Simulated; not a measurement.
# AlClH3NO: molecular dynamics, part 2 of 2

The plan is to follow the molecule's vibrations and see whether its bonds hold. The start is relaxed first. Runs: 150 steps of 0.25 fs under a Langevin thermostat, set from 1000 K to 250 K by a schedule; 150 steps of 0.5 fs under a Langevin thermostat at 1000 K.

RKS BLYP-D4/cc-pVDZ. Earlier steps stand in the parts before.

**6. Snapshots as a file**

Extended XYZ, with forces in eV/Å:

```xyz
7
time_fs=4.8 T=994 dE=0.1074
Al    0.010   -0.066    0.047    0.836    0.052   -0.368
N    -0.026   -0.110    1.825   -0.601    0.224    0.305
H    -0.898    0.149    2.343    0.874   -0.181   -0.191
H     0.823    0.248    2.271   -0.107    0.077    0.439
Cl    1.899    0.215   -0.993   -0.385   -0.072    0.274
O    -1.344   -0.372   -0.957   -1.907   -0.173    0.249
H    -2.247   -0.456   -0.509    1.291    0.073   -0.708
7
time_fs=9.5 T=781 dE=0.2328
Al    0.023   -0.025    0.054    0.890   -0.123   -0.742
N    -0.075   -0.195    1.828    0.208    1.129    1.068
H    -0.794    0.421    2.259   -0.356   -0.485   -0.147
H     0.757    0.262    2.239    0.395   -0.423    0.133
Cl    1.909    0.213   -1.009   -0.406   -0.042    0.326
O    -1.321   -0.347   -0.941   -0.750    0.041   -0.609
H    -2.226   -0.336   -0.578    0.019   -0.097   -0.029
7
time_fs=14.0 T=694 dE=0.4386
Al    0.045    0.009    0.061    0.335   -0.400   -1.288
N    -0.112   -0.273    1.821    0.720    2.392    2.054
H    -0.743    0.492    2.200   -0.521   -0.978   -0.368
H     0.722    0.202    2.286   -0.004   -1.161   -0.372
Cl    1.912    0.216   -1.028   -0.328    0.016    0.315
O    -1.316   -0.323   -0.946   -0.636    0.248   -0.259
H    -2.240   -0.269   -0.616    0.435   -0.116   -0.084
7
time_fs=18.8 T=891 dE=0.3601
Al    0.064    0.037    0.063    0.261   -0.859   -1.172
N    -0.130   -0.338    1.830    0.185    0.327   -0.517
H    -0.800    0.392    2.088   -0.607    0.156    0.747
H     0.720   -0.071    2.324    0.517    0.011    0.582
Cl    1.923    0.220   -1.063   -0.397    0.045    0.422
O    -1.298   -0.311   -0.970   -0.050    0.459   -0.070
H    -2.215   -0.154   -0.670    0.091   -0.139    0.007
7
time_fs=23.5 T=930 dE=0.4621
Al    0.085    0.058    0.047    0.145   -1.068    0.053
N    -0.140   -0.397    1.849    0.753    0.895   -0.652
H    -0.946    0.237    2.120    1.065   -0.654    0.686
H     0.741   -0.335    2.464   -1.700    0.392   -0.591
Cl    1.931    0.219   -1.102   -0.336    0.057    0.444
O    -1.272   -0.286   -1.002    0.316    0.445   -0.036
H    -2.182   -0.062   -0.754   -0.244   -0.066    0.096
7
time_fs=28.0 T=784 dE=0.3709
Al    0.098    0.068    0.024   -0.006   -1.138    1.056
N    -0.147   -0.445    1.847    0.344    0.426   -2.031
H    -0.969   -0.010    2.261   -0.399    0.103    0.322
H     0.580   -0.505    2.558    0.354    0.196    0.095
Cl    1.946    0.215   -1.125   -0.361    0.056    0.508
O    -1.245   -0.250   -1.043   -0.452    0.546    0.057
H    -2.186   -0.048   -0.833    0.520   -0.189   -0.008
7
time_fs=32.8 T=559 dE=0.5278
Al    0.105    0.066   -0.003   -0.064   -1.172    1.557
N    -0.167   -0.481    1.828   -0.478    0.723   -0.350
H    -1.012   -0.187    2.389    0.359   -0.088   -1.113
H     0.474   -0.676    2.615    0.596    0.160   -0.714
Cl    1.962    0.220   -1.146   -0.442    0.040    0.594
O    -1.224   -0.208   -1.089    0.121    0.393   -0.129
H    -2.163   -0.068   -0.885   -0.092   -0.056    0.154
7
time_fs=37.5 T=442 dE=0.4865
Al    0.110    0.055   -0.025   -0.060   -1.246    1.818
N    -0.178   -0.504    1.811    0.448    0.540   -1.841
H    -1.056   -0.353    2.313   -0.344    0.176   -0.288
H     0.486   -0.793    2.533    0.502    0.184   -0.230
Cl    1.972    0.226   -1.161   -0.460    0.034    0.636
O    -1.206   -0.158   -1.125   -0.648    0.406   -0.168
H    -2.169   -0.071   -0.946    0.563   -0.095    0.073
```

On run 1: Under a schedule from 1000 to 250 K over 38 fs, the atoms average 451 K over the last tenth of the run. Such a rate, of order 10^16 K/s, is far beyond any furnace or quench, and the atoms lag the set-point. The bonds all hold.

**7. Run 2**

150 steps of 0.5 fs under a Langevin thermostat at 1000 K, starting from the last frame of an earlier run, with new velocities.

input.yaml reads:

```yaml
crystal:
  periodic: [false, false, false]
  atoms:
    - { symbol: Al, position_ang: [0.110181, 0.054768, -0.025137] }
    - { symbol: "N", position_ang: [-0.178479, -0.504501, 1.810966] }
    - { symbol: H, position_ang: [-1.056082, -0.352692, 2.31333] }
    - { symbol: H, position_ang: [0.486115, -0.792746, 2.532763] }
    - { symbol: Cl, position_ang: [1.971908, 0.225931, -1.161263] }
    - { symbol: O, position_ang: [-1.205452, -0.158408, -1.125482] }
    - { symbol: H, position_ang: [-2.168631, -0.070952, -0.946242] }
basis:
  gaussian: { orbitals: cc-pVDZ }
hamiltonian:
  xc: blyp
  dispersion: d4
md:
  timestep: 0.5
  n_steps: 150
  ensemble: nvt_langevin
  temperature: 1000.0
  initial_velocities: maxwell_boltzmann
  seed: 930299
  friction: 0.001
```

Launch:

```bash
> dft run input.yaml --threads 1 --pin off --max-ram 2048MiB --backend cpu --events-out ev --progress --plain --runs-dir out
```

Standard output (excerpt; [...] marks lines left out):

```text
Warning: RAYON_NUM_THREADS=1 ignored (pool sized by the plan → 1); use --threads N
[...]
Functional definition: BLYP
[...]
1024 factors; their error is unknown
[...]
mean field -22708.35588811 eV, -834.5166866116 hartree, gradient 7.9e-5 eV, S^2 0.000000; 0 other end points of the search recorded, 0 dependent functions left out
[...]
reference -22708.35622365 eV, -834.5166989426 hartree; 24, 24 occupied and 55, 55 virtual orbitals, 1024 factors
md step     0: t =     0.00 fs  T =   857.1 K  F+E_penalty+E_count = -22708.62349255 eV  E_kin = 0.775560 eV  (27 SCF iters)
[...]
md step    19: t =     9.50 fs  T =   856.2 K  F+E_penalty+E_count = -22708.66020025 eV  E_kin = 0.774676 eV  (30 SCF iters, 3 dispersion substeps)
[...]
md step    38: t =    19.00 fs  T =   667.4 K  F+E_penalty+E_count = -22708.49952758 eV  E_kin = 0.603862 eV  (30 SCF iters, 3 dispersion substeps)
[...]
md step    57: t =    28.50 fs  T =   991.7 K  F+E_penalty+E_count = -22708.71346899 eV  E_kin = 0.897339 eV  (30 SCF iters, 3 dispersion substeps)
[...]
md step    74: t =    37.00 fs  T =   844.5 K  F+E_penalty+E_count = -22708.51974061 eV  E_kin = 0.764145 eV  (30 SCF iters, 3 dispersion substeps)
md step    75: t =    37.50 fs  T =   841.3 K  F+E_penalty+E_count = -22708.51483672 eV  E_kin = 0.761258 eV  (28 SCF iters, 3 dispersion substeps)
```

**8. More of the same log: dynamics from the last frame of an earlier run**

Output, continued (excerpt; [...] marks lines left out):

```text
md step    76: t =    38.00 fs  T =   836.1 K  F+E_penalty+E_count = -22708.50209476 eV  E_kin = 0.756524 eV  (30 SCF iters, 3 dispersion substeps)
[...]
md step    94: t =    47.00 fs  T =   931.2 K  F+E_penalty+E_count = -22708.60520765 eV  E_kin = 0.842526 eV  (27 SCF iters, 3 dispersion substeps)
[...]
md step   112: t =    56.00 fs  T =  1081.1 K  F+E_penalty+E_count = -22708.73601594 eV  E_kin = 0.978189 eV  (30 SCF iters, 3 dispersion substeps)
[...]
md step   130: t =    65.00 fs  T =  1000.1 K  F+E_penalty+E_count = -22708.66931034 eV  E_kin = 0.904899 eV  (30 SCF iters, 3 dispersion substeps)
[...]
md step   148: t =    74.00 fs  T =   725.3 K  F+E_penalty+E_count = -22708.39080762 eV  E_kin = 0.656244 eV  (31 SCF iters, 3 dispersion substeps)
[...]
md step   149: t =    74.50 fs  T =   716.2 K  F+E_penalty+E_count = -22708.38473724 eV  E_kin = 0.648042 eV  (31 SCF iters, 3 dispersion substeps)
[...]
md step   150: t =    75.00 fs  T =   732.5 K  F+E_penalty+E_count = -22708.39687657 eV  E_kin = 0.662779 eV  (28 SCF iters, 3 dispersion substeps)
Total energy: -22708.39720318 eV, -834.5182049122 hartree
Atom 0 at    -0.200265     0.041001    -0.147006 Å, force     3.097297    -0.530510     1.586222 eV/Å
Atom 1 at     0.197409    -0.289288     1.620959 Å, force     1.559264    -0.390984    -1.292563 eV/Å
Atom 2 at    -0.075054     0.090650     2.547166 Å, force     0.249884    -0.324043    -0.651052 eV/Å
Atom 3 at     1.253127    -0.554000     1.514203 Å, force    -1.968769     0.550077     0.996346 eV/Å
Atom 4 at     1.841462    -0.262842    -1.162491 Å, force    -1.475243    -0.011508     0.302676 eV/Å
Atom 5 at    -1.411488     0.937203    -0.863497 Å, force    -0.663259     0.152836    -1.464045 eV/Å
Atom 6 at    -2.018401     1.461630    -0.348796 Å, force    -0.799173     0.554132     0.522416 eV/Å
Dipole moment:    -0.501816     0.132162     0.524075 e Å
```

Run time: 6.5 min. Hardware: 1 thread of Intel Xeon Platinum 8259CL at 2.50GHz (Skylake/Cascade Lake), shared host; peak memory 0.14 GiB.

**9. What the atoms did**

One step in 6; energies are changes from step 0:

```
time (fs)  T (K)  potential energy change (meV/atom)
      0.0    857                                 0.0
      3.0    823                                -1.4
      6.0    844                                -1.6
      9.0    864                                -5.1
     12.0    849                                -2.8
     15.0    731                                 6.6
     18.0    702                                16.4
     21.0    713                                17.6
     24.0    847                                 0.5
     27.0    960                                -9.6
     30.0    964                                -6.8
     33.0    927                                -3.4
     36.0    793                                14.4
     39.0    784                                24.3
     42.0    763                                22.6
     45.0    765                                21.2
     48.0    993                                -2.2
     51.0   1062                               -12.0
     54.0   1033                               -11.6
     57.0   1102                               -18.6
     60.0   1014                                -4.8
     63.0   1010                                -8.0
     66.0   1104                               -13.1
     69.0   1048                                -2.3
     72.0    908                                11.4
     75.0    732                                32.4
```

time (fs), T (K) and a bar:
```
      0.0        857 ############
      3.5        836 ##########
      6.5        844 ###########
     10.0        868 #############
     13.0        826 ##########
     16.5        697 
     19.5        691 
     23.0        796 ########
     26.0        934 ##################
     29.5        974 #####################
     32.5        955 ###################
     36.0        793 #######
     39.0        784 #######
     42.5        765 #####
     45.5        814 #########
     49.0        961 ####################
     52.0       1099 ##############################
     55.5       1089 #############################
     58.5       1039 #########################
     62.0       1054 ##########################
     65.0       1000 ######################
     68.5       1104 ##############################
     71.5        980 #####################
     75.0        732 ###
```

**10. Frames from the trajectory**

Positions (Å) and forces (eV/Å):

```xyz
7
time_fs=9.5 T=856 dE=-0.0367
Al    0.049    0.100    0.056    1.228   -1.066   -0.267
N    -0.101   -0.522    1.774    0.255    0.644   -1.658
H    -1.042   -0.563    2.152   -0.154   -0.115    0.554
H     0.658   -0.716    2.424   -0.063    0.083    0.264
Cl    1.948    0.150   -1.183   -0.849    0.160    1.073
O    -1.147   -0.023   -1.165   -1.087    0.277   -0.297
H    -2.128   -0.009   -1.238    0.670    0.018    0.331
7
time_fs=19.0 T=667 dE=0.1240
Al    0.024    0.119    0.110    1.106    0.158   -4.328
N    -0.026   -0.502    1.677   -0.114   -0.716    2.436
H    -0.844   -0.795    2.199   -0.544   -0.021    0.098
H     0.755   -0.548    2.318    0.571    0.034    0.206
Cl    1.897    0.082   -1.182   -0.667    0.264    1.139
O    -1.113    0.129   -1.199   -0.902    0.189    0.107
H    -2.091    0.051   -1.272    0.551    0.092    0.342
7
time_fs=28.0 T=1013 dE=-0.0902
Al    0.025    0.137    0.050    0.985   -0.781   -0.607
N     0.046   -0.509    1.704    0.345    0.430   -0.282
H    -0.699   -0.932    2.248   -0.093    0.054    0.341
H     0.932   -0.377    2.205   -0.235   -0.265    0.320
Cl    1.817    0.025   -1.154    0.386    0.267    0.445
O    -1.108    0.276   -1.219   -1.793    0.130   -0.065
H    -2.073    0.159   -1.048    0.405    0.165   -0.151
7
time_fs=37.5 T=841 dE=0.1087
Al    0.042    0.131   -0.039   -0.978   -1.150    2.762
N     0.122   -0.512    1.758    0.521    0.856   -1.482
H    -0.536   -0.941    2.406   -0.510    0.105   -0.120
H     0.993   -0.343    2.295   -0.261   -0.024   -0.436
Cl    1.745   -0.033   -1.112    2.350    0.012   -0.977
O    -1.167    0.441   -1.237   -0.845    0.045    0.512
H    -2.074    0.378   -0.874   -0.277    0.156   -0.259
7
time_fs=47.0 T=931 dE=0.0183
Al    0.026    0.089   -0.060   -2.671    0.004    1.718
N     0.197   -0.477    1.724    0.115    0.542   -1.012
H    -0.553   -0.728    2.375   -0.036    0.169   -0.013
H     1.085   -0.316    2.254   -0.674   -0.133   -0.542
Cl    1.724   -0.091   -1.097    2.579   -0.151   -1.444
O    -1.264    0.605   -1.220    1.127   -0.512    1.085
H    -2.177    0.718   -0.919   -0.439    0.081    0.207
7
time_fs=56.0 T=1081 dE=-0.1125
Al   -0.057    0.046   -0.033   -0.911    1.180   -2.251
N     0.237   -0.428    1.622    0.272    0.040    1.860
H    -0.536   -0.357    2.302    0.400   -0.083    0.175
H     1.180   -0.303    2.097   -1.334   -0.219   -0.699
Cl    1.756   -0.147   -1.113    0.419   -0.046   -0.439
O    -1.335    0.732   -1.135    1.393   -0.873    1.010
H    -2.221    1.052   -0.912   -0.238    0.001    0.345
7
time_fs=65.5 T=1032 dE=-0.0672
Al   -0.161    0.035   -0.064    1.667    0.572   -1.971
N     0.225   -0.364    1.576    1.336    0.002    2.690
H    -0.297   -0.032    2.410    0.142   -0.323   -0.344
H     1.270   -0.397    1.850   -1.838   -0.047   -0.640
Cl    1.806   -0.203   -1.140   -1.010   -0.013    0.184
O    -1.365    0.834   -1.001    0.331   -0.459   -0.243
H    -2.143    1.290   -0.674   -0.626    0.269    0.323
7
time_fs=75.0 T=732 dE=0.2266
Al   -0.200    0.041   -0.147    3.097   -0.530    1.586
N     0.197   -0.289    1.621    1.559   -0.391   -1.293
H    -0.075    0.091    2.547    0.250   -0.324   -0.651
H     1.253   -0.554    1.514   -1.969    0.550    0.996
Cl    1.841   -0.263   -1.163   -1.475   -0.011    0.303
O    -1.411    0.937   -0.864   -0.663    0.153   -1.464
H    -2.018    1.462   -0.349   -0.799    0.554    0.522
```

On run 2: Against a set 1000 K the second half averages 955 K with a spread of 132 K. The bonds all hold.

**11. What came out**

What follows sums up all 2 parts.

| quantity | value |
| --- | --- |
| relaxation of the start | 7 moves, 0.507 eV lower |
| run 1: length | 150 steps of 0.25 fs |
| run 1: temperature, first and last step | 857 and 442 K |
| run 1: temperature, second half | mean 722 K, from 417 to 981 K |
| run 1: potential energy, second half | +65 meV/atom from this run's first step |
| run 1: bonds formed or broken | 0 |
| run 2: length | 150 steps of 0.5 fs |
| run 2: temperature, first and last step | 857 and 732 K |
| run 2: temperature, second half | mean 955 K, from 716 to 1175 K |
| run 2: potential energy, second half | +2 meV/atom from this run's first step |
| run 2: bonds formed or broken | 0 |

In words: Mean temperatures of the second halves: 722 K, 955 K. No bond formed or broke in any run. Averages from a run of 75 fs with 7 atoms are rough. The nuclei move classically, without zero-point motion, which matters most for hydrogen.
